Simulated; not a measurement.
**Ti2Sn: substituted relatives**

One table from this session's results is given with a row withheld; the runs are named, their logs left out.

Method: DFT r2SCAN, scalar-relativistic, plane waves, PAW.

1 further run of the same task is left out (set aside as unsound or not needed). Runs told in other sessions of the task aren't counted.

### Starting point

The structure is hexagonal, space group P6_3/mmc (No. 194). Conventional cell: a = 4.730 Å, b = 4.730 Å, c = 5.618 Å, α = 90.00°, β = 90.00°, γ = 120.00°. Around Ti (site symmetry -6m2) lie 5 Sn at 2.73 to 2.81 Å and 6 Ti at 3.07 Å. Ti (site symmetry -3m) has 8 Ti at 2.81 to 3.07 Å and 6 Sn at 3.07 Å in its first shell of neighbours. Sn (site symmetry -6m2) has 11 Ti at 2.73 to 3.07 Å in its first shell of neighbours.

Coordinates:

```cif
data_structure
_symmetry_space_group_name_H-M 'P 1'
_symmetry_Int_Tables_number 1
_cell_length_a 4.7304
_cell_length_b 4.7304
_cell_length_c 5.6176
_cell_angle_alpha 90.000
_cell_angle_beta 90.000
_cell_angle_gamma 120.000
_cell_volume 108.86
loop_
_atom_site_label
_atom_site_type_symbol
_atom_site_fract_x
_atom_site_fract_y
_atom_site_fract_z
_atom_site_occupancy
Ti1 Ti 0.33333 0.66667 0.75000 1
Ti2 Ti 0.66667 0.33333 0.25000 1
Ti3 Ti 0.00000 0.00000 0.00000 1
Ti4 Ti 0.00000 0.00000 0.50000 1
Sn1 Sn 0.33333 0.66667 0.25000 1
Sn2 Sn 0.66667 0.33333 0.75000 1
```

It is the result of an earlier relaxation at this level (volume 18.14 Å³/atom; gap on the mesh: none (metal)).

The first run:

The input, input.yaml:

```yaml
crystal:
  lattice:
    - [4.0221488513, 0.0, 0.0]
    - [-2.0110744256, 3.483283083, 0.0]
    - [0.0, 0.0, 4.7764357982]
  atoms:
    - { symbol: Si, position: [0.3333333333, 0.6666666667, 0.75] }
    - { symbol: Si, position: [0.6666666667, 0.3333333333, 0.25] }
    - { symbol: Si, position: [0.0, 0.0, 0.0] }
    - { symbol: Si, position: [0.0, 0.0, 0.5] }
    - { symbol: Sn, position: [0.3333333333, 0.6666666667, 0.25] }
    - { symbol: Sn, position: [0.6666666667, 0.3333333333, 0.75] }
basis:
  ecutwfc: 500
kpoints:
  mp_grid: { grid: [6, 6, 4] }
hamiltonian:
  xc: r2scan
scf:
  occupations: { method: gaussian, width: 0.1 }
output:
  forces: true
  stress: true
  eigenvalues: true
```

On the command line:

```sh
> dft run input.yaml --threads 1 --pin off --max-ram 2560MiB --backend cpu --events-out ev --progress --plain --runs-dir out
```

Steps of the session up to this table: Quick check of gap, pressure and forces (Si2Sn); A loose first relaxation (Si2Sn); Relaxing cell and atoms (Si2Sn); Probe: one point at the start (SnGe2); A loose first relaxation (SnGe2); Full relaxation (SnGe2).

One table of the session follows, with a row left open; its other results are not shown here.

It belongs to the step «The crystals compared». Lengths are those of the vectors of the cell that was run:

```
   swap  volume (Å³/atom)  a (Å)  b (Å)  c (Å)
   none             18.14  4.730  4.730  5.618
Sn → Ru             15.38  4.652  4.652  4.922
Ti → Si                 ?      ?      ?      ?
Ti → Ge             21.59  5.082  5.082  5.794
```

Q: Estimate the row for Ti → Si from the others.

As computed: volume (Å³/atom): 19.35; a (Å): 4.889; b (Å): 4.889; c (Å): 5.609. In the column «volume (Å³/atom)» it lies between none (18.14) and Ti → Ge (21.59).

Lengths are those of the computed cell. Rows of earlier swaps come from the sessions before.

Wall-clock times with 6 atoms in the input: r2SCAN single point (2 runs), 7.9 to 15 s each; r2SCAN cell relaxation (6 runs), 64 s to 5 min each. They ran on one thread of Arm Neoverse V1 or Arm Neoverse V2. Each time covers all that its run computed. The hosts were shared, so the times are rough. The program was a development build.
